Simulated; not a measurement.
**ZnPt3: properties at the relaxed cell**

Program: an electronic-structure code. Level of theory: DFT PBE, scalar-relativistic, plane waves, PAW. These are calculated values, not measurements.

### 1 Starting point

Symmetry: Pm-3m, No. 221, cubic system. The conventional cell has a = 3.929 Å, b = 3.929 Å, c = 3.929 Å, α = 90.00°, β = 90.00°, γ = 90.00°. Around Zn (site symmetry m-3m) lie 12 Pt at 2.78 Å. Pt (site symmetry 4/mmm) is surrounded by 8 Pt at 2.78 Å and 4 Zn at 2.78 Å.

As a file:

```
CELL_PARAMETERS angstrom
3.92891 0.00000 0.00000
0.00000 3.92891 0.00000
0.00000 0.00000 3.92891
ATOMIC_POSITIONS crystal
Zn 0.00000 0.00000 0.00000
Pt 0.00000 0.50000 0.50000
Pt 0.50000 0.00000 0.50000
Pt 0.50000 0.50000 0.00000
```

It is the result of an earlier relaxation at this level (volume 15.16 Å³/atom; gap on the mesh: none (metal)).

### 2 Static run: bands, density of states and charges

The input, input.yaml:

```yaml
crystal:
  lattice:
    - [3.9289086101, 0.0, 0.0]
    - [0.0, 3.9289086101, 0.0]
    - [0.0, 0.0, 3.9289086101]
  atoms:
    - { symbol: Zn, position: [0.0, 0.0, 0.0] }
    - { symbol: Pt, position: [0.0, 0.5, 0.5] }
    - { symbol: Pt, position: [0.5, 0.0, 0.5] }
    - { symbol: Pt, position: [0.5, 0.5, 0.0] }
basis:
  ecutwfc: 420
kpoints:
  mp_grid: { grid: [12, 12, 12] }
  band_path:
    path:
      - [[0.0, 0.0, 0.0], [0.0, 0.5, 0.0], [0.5, 0.5, 0.0], [0.0, 0.0, 0.0], [0.5, 0.5, 0.5], [0.0, 0.5, 0.0]]
      - [[0.5, 0.5, 0.5], [0.5, 0.5, 0.0]]
    npoints: 14
hamiltonian:
  xc: pbe
scf:
  occupations: { method: gaussian, width: 0.1 }
  n_extra_bands: 10
output:
  forces: true
  stress: true
  eigenvalues: true
  populations: true
  dos: { projected: true, de: 0.02, nscf_kmesh: { grid: [18, 18, 18] } }
  bader: true
  write_density: true
  write_potential: true
  elf: true
  volumetric_format: npy
```

On the command line:

```
> dft run input.yaml --threads 1 --pin off --max-ram 2560MiB --backend cpu --events-out ev --progress --plain --runs-dir out
```

**Question.** How long does this run take on 1 thread of an Arm CPU, shared host, and how much memory does it need?

About 57 s, with a peak of 0.55 GiB.
